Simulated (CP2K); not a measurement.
**PM3 run of C2H9BOSi (SMILES BC(C)[SiH2]O)**

Aim: the energy difference between two shapes of C2H9BOSi at PM3, from 2 runs. 

The results are computed with CP2K 2026.2.

5 further runs of the same task are left out: 2 that didn't finish, 3 set aside as unsound or not needed.

**1. Starting point**

The species is C2H9BOSi (14 atoms), meant as a singlet with charge 0. As SMILES, `BC(C)[SiH2]O`. Geometry: a rough force-field guess. This is one conformer, not always the lowest.

Bond lengths: B1–C2 1.586 Å, C2–C3 1.496 Å, C2–Si4 1.865 Å, Si4–O5 1.787 Å, B1–H6 1.117 Å, B1–H7 1.221 Å, C2–H8 1.122 Å, C3–H9 1.105 Å, C3–H10 1.128 Å, C3–H11 1.144 Å, Si4–H12 1.467 Å, Si4–H13 1.409 Å, O5–H14 0.951 Å. Some angles: B1–C2–C3 108.9°, B1–C2–Si4 111.1°, C3–C2–Si4 108.3°, C2–Si4–O5 107.7°, B1–C2–H8 112.8°, C3–C2–H8 106.8°, Si4–C2–H8 108.7°, C2–B1–H6 124.4°, C2–B1–H7 116.3°, C2–C3–H9 113.2°.

**2. Energy and forces at PM3**

qs.inp

```
&GLOBAL
    PROJECT_NAME qs
    RUN_TYPE ENERGY_FORCE
    PRINT_LEVEL MEDIUM
&END GLOBAL

&FORCE_EVAL
    METHOD Quickstep
    &DFT
        &QS
            METHOD PM3
            EPS_DEFAULT 1.0E-10
            &SE
                &COULOMB
                    CUTOFF [angstrom] 50
                    RC_RANGE [angstrom] 0
                &END COULOMB
                &EXCHANGE
                    CUTOFF [angstrom] 50
                    RC_RANGE [angstrom] 0
                &END EXCHANGE
            &END SE
        &END QS
        # cluster boundary conditions
        &POISSON
            PERIODIC NONE
            POISSON_SOLVER ANALYTIC
        &END POISSON
        &SCF
            SCF_GUESS ATOMIC
            EPS_SCF 1.0E-06
            MAX_SCF 150
            &DIAGONALIZATION
                ALGORITHM STANDARD
            &END DIAGONALIZATION
            &MIXING
                METHOD DIRECT_P_MIXING
                ALPHA 0.4
            &END MIXING
        &END SCF
        # extra output
        &PRINT
            &MOMENTS
                PERIODIC F
                REFERENCE COM
                MAX_MOMENT 1
            &END MOMENTS
            &MO ON
                ENERGIES T
                OCCUPATION_NUMBERS T
                NDIGITS 6
                &EACH
                    QS_SCF 0
                &END EACH
                ADD_LAST NUMERIC
            &END MO
            &HIRSHFELD OFF
            &END HIRSHFELD
        &END PRINT
    &END DFT
    # structure
    &SUBSYS
        # vacuum box
        &CELL
            ABC 20 19.4 20.6
            PERIODIC NONE
        &END CELL
        &COORD
            B      8.878000     9.663850    12.128550
            C      9.844700    10.318450    11.054450
            C     11.253800    10.223950    11.548950
            Si     9.735300     9.425750     9.420450
            O      8.062700     9.602150     8.817550
            H      8.915500     8.591450    12.440150
            H      8.013700    10.391050    12.592650
            H      9.632100    11.406950    10.885450
            H     11.986300    10.691050    10.865850
            H     11.582000     9.163750    11.751450
            H     11.386000    10.779150    12.539950
            H      9.964300     7.993050     9.635850
            H     10.561400     9.997150     8.432050
            H      8.016700     9.105750     8.007350
        &END COORD
    &END SUBSYS
    # extra output
    &PRINT
        &FORCES ON
        &END FORCES
    &END PRINT
&END FORCE_EVAL
```

Command:

```sh
$ OMP_NUM_THREADS=1 cp2k.psmp -i qs.inp -o qs.out
```

Log:

```text
CP2K| version string:                                       CP2K version 2026.2
[...]
 GLOBAL| Method name                                                        CP2K
[...]
 GLOBAL| Run type                                                   ENERGY_FORCE
[...]
                             - Atoms:                                         14
[...]
                             - Spherical basis functions:                     29
[...]
 Number of electrons:                                                         30
[...]
     1 P_Mix/Diag. 0.40E+00    0.0     0.82364832       -21.9375618609 -2.19E+01
[...]
    18 DIIS/Diag.  0.24E-06    0.0     0.00000060       -29.4157311576 -5.14E-12
  *** SCF run converged in    18 steps ***
  Core-core repulsion energy [eV]:                           2010.58063447334985
  Core Hamiltonian energy [eV]:                             -1214.68826184115437
  Two-electron integral energy [eV]:                        -3192.67024916597711
  Electronic energy [eV]:                                   -2811.02338642414270
  Total energy [eV]:                                         -800.44275195079308
  Atomic reference energy [eV]:                               797.68263213826071
  Heat of formation [kcal/mol]:                               -63.64988000164300
[...]
 SE_DIPOLE| Moment [Debye]         -1.64451978       0.62558359       0.41609976
 SE_DIPOLE| Derivative [a.u.]       0.00000000       0.00000000       0.00000000
 ENERGY| Total FORCE_EVAL ( QS ) energy [hartree]            -29.415731157603233
 FORCES| Atomic forces [hartree/bohr]
 FORCES|   Atom     x               y               z               |f|
 FORCES|      1 -7.77686940E-03  6.09852517E-02 -2.40589829E-02   6.60190524E-02
 FORCES|      2  4.45145485E-03  5.58639969E-03  7.83042022E-03   1.05989996E-02
 FORCES|      3  1.24996393E-02 -1.58947034E-03  2.64954802E-02   2.93390162E-02
 FORCES|      4 -6.04057436E-02  3.87232145E-03  2.27597267E-03   6.05725084E-02
 FORCES|      5  3.77381971E-02 -9.35386349E-03  7.17981704E-03   3.95375272E-02
 FORCES|      6  2.84304930E-03 -4.06721750E-02  1.31671040E-02   4.28448524E-02
 FORCES|      7  9.73395871E-03 -1.12161281E-02 -2.57462444E-03   1.50724973E-02
 FORCES|      8 -5.09648784E-03 -9.38439797E-03  2.81180284E-03   1.10429774E-02
 FORCES|      9 -3.62035621E-03 -4.48915878E-03  1.34434553E-03   5.92172192E-03
 FORCES|     10 -5.27549300E-03  1.68430171E-02 -5.11517260E-03   1.83761542E-02
 FORCES|     11 -3.32967027E-03 -1.23637762E-02 -2.01648617E-02   2.38866346E-02
 FORCES|     12  6.17420173E-03 -9.06227791E-03 -6.41008956E-04   1.09843771E-02
 FORCES|     13  1.78723681E-02  6.34426184E-03 -1.25271084E-02   2.27288285E-02
[...]
```

Run time: 0.42 s. Hardware: 1 thread of Arm Neoverse N1, shared host; peak memory 0.14 GiB.

**3. The distorted shape, same level**

gas.inp

```
&GLOBAL
  PROJECT_NAME gas
  RUN_TYPE ENERGY_FORCE
  PRINT_LEVEL MEDIUM
&END GLOBAL

&FORCE_EVAL
  METHOD QS
  &DFT
    CHARGE 0
    MULTIPLICITY 1
    ! Quickstep
    &QS
      METHOD PM3
      EPS_DEFAULT 1.0E-10
      &SE
        &COULOMB
          CUTOFF [angstrom] 50
          RC_RANGE [angstrom] 0
        &END COULOMB
        &EXCHANGE
          CUTOFF [angstrom] 50
          RC_RANGE [angstrom] 0
        &END EXCHANGE
      &END SE
    &END QS
    ! no periodic images
    &POISSON
      PERIODIC NONE
      POISSON_SOLVER ANALYTIC
    &END POISSON
    &SCF
      SCF_GUESS ATOMIC
      EPS_SCF 1.0E-06
      MAX_SCF 150
      &DIAGONALIZATION
        ALGORITHM STANDARD
      &END DIAGONALIZATION
      &MIXING
        METHOD DIRECT_P_MIXING
        ALPHA 0.4
      &END MIXING
    &END SCF
    &PRINT
      &MOMENTS
        PERIODIC F
        REFERENCE COM
        MAX_MOMENT 1
      &END MOMENTS
      &MO ON
        ENERGIES T
        OCCUPATION_NUMBERS T
        NDIGITS 6
        &EACH
          QS_SCF 0
        &END EACH
        ADD_LAST NUMERIC
      &END MO
      &HIRSHFELD OFF
      &END HIRSHFELD
    &END PRINT
  &END DFT
  ! atoms, cell and kinds
  &SUBSYS
    &CELL
      ABC [angstrom] 20 19.4 20.6
      PERIODIC NONE
    &END CELL
    &COORD
      B      8.909611     9.621834    12.070884
      C      9.872022    10.345640    11.020970
      C     11.241023    10.184374    11.550776
      Si     9.754260     9.409078     9.390419
      O      8.080010     9.610581     8.762789
      H      8.929305     8.539503    12.417725
      H      8.007268    10.388866    12.587050
      H      9.583210    11.408292    10.852125
      H     12.000271    10.691070    10.857248
      H     11.563849     9.139452    11.734628
      H     11.410491    10.752640    12.522532
      H      9.963635     7.991707     9.558715
      H     10.567796     9.980309     8.419070
      H      7.999729     9.090894     8.012950
    &END COORD
  &END SUBSYS
  ! extra output
  &PRINT
    &FORCES ON
    &END FORCES
  &END PRINT
&END FORCE_EVAL
```

Command:

```sh
$ OMP_NUM_THREADS=1 cp2k.psmp -i gas.inp -o gas.out
```

Log:

```text
CP2K| version string:                                       CP2K version 2026.2
[...]
 GLOBAL| Method name                                                        CP2K
[...]
 GLOBAL| Run type                                                   ENERGY_FORCE
[...]
                             - Atoms:                                         14
[...]
                             - Spherical basis functions:                     29
[...]
 Number of electrons:                                                         30
[...]
     1 P_Mix/Diag. 0.40E+00    0.0     0.80640925       -21.9324935206 -2.19E+01
[...]
    19 DIIS/Diag.  0.20E-06    0.0     0.00000063       -29.4087051029 -1.38E-12
  *** SCF run converged in    19 steps ***
  Core-core repulsion energy [eV]:                           2009.57584267521702
  Core Hamiltonian energy [eV]:                             -1214.89423769680161
  Two-electron integral energy [eV]:                        -3189.86633651737247
  Electronic energy [eV]:                                   -2809.82740595548785
  Total energy [eV]:                                         -800.25156328027072
  Atomic reference energy [eV]:                               797.68263213826071
  Heat of formation [kcal/mol]:                               -59.24096417082733
[...]
 SE_DIPOLE| Moment [Debye]         -1.62024667       0.80792389       0.35377201
 SE_DIPOLE| Derivative [a.u.]       0.00000000       0.00000000       0.00000000
 ENERGY| Total FORCE_EVAL ( QS ) energy [hartree]            -29.408705102936864
 FORCES| Atomic forces [hartree/bohr]
 FORCES|   Atom     x               y               z               |f|
 FORCES|      1 -2.26742936E-02  6.58951366E-02 -1.01924291E-02   7.04285328E-02
 FORCES|      2 -1.78457614E-02 -1.80669265E-02  8.47995730E-03   2.67730220E-02
 FORCES|      3  3.92256007E-02  2.83843963E-02  7.64262676E-03   4.90176646E-02
 FORCES|      4 -6.61506729E-02  1.35240669E-02  2.55631438E-04   6.75194584E-02
 FORCES|      5  4.39169612E-02  1.14870124E-02  4.25618744E-02   6.22267152E-02
 FORCES|      6  3.82282107E-03 -2.77090880E-02  7.15470636E-03   2.88720859E-02
 FORCES|      7  2.32280214E-02 -2.30062010E-02 -1.18226584E-02   3.47649466E-02
 FORCES|      8  1.62098273E-03 -5.92976248E-03  3.21015753E-03   6.93503997E-03
 FORCES|      9 -1.43688307E-02 -1.61146033E-02  1.31438368E-02   2.52765540E-02
 FORCES|     10 -4.21368609E-03  7.69408533E-03 -3.86967937E-03   9.58793606E-03
 FORCES|     11 -6.38935973E-03 -1.29130955E-02 -1.56288858E-02   2.12563879E-02
 FORCES|     12  7.08938382E-03 -1.38447930E-02  1.99218551E-03   1.56814049E-02
 FORCES|     13  2.06646741E-02  7.64093691E-03 -1.54650355E-02   2.69180236E-02
[...]
```

Run time: 0.42 s. Hardware: 1 thread of Arm Neoverse N1, shared host; peak memory 0.14 GiB.

**4. Summary of results**

Level: PM3.

| quantity | value |
| --- | --- |
| first shape: total energy | -29.41573 Eh |
| first shape: dipole moment | 1.81 D |
| first shape: HOMO energy | -9.99 eV |
| first shape: heat of formation at this unrelaxed shape | -63.6 kcal/mol |
| first shape: largest force on an atom | 3.395 eV/Å |
| distorted shape: total energy | -29.40871 Eh |
| distorted shape: dipole moment | 1.84 D |
| distorted shape: HOMO energy | -9.81 eV |
| distorted shape: heat of formation at this unrelaxed shape | -59.2 kcal/mol |
| distorted shape: largest force on an atom | 3.622 eV/Å |
| energy change with the atoms displaced | 0.191 eV |

In words: With the atoms displaced the energy rises by 0.19 eV (18.4 kJ/mol). The first shape isn't relaxed at this level, so the change isn't measured from a minimum. The largest force (first shape) is 3.39 eV/Å: the shape isn't a stationary point for this species at this level.
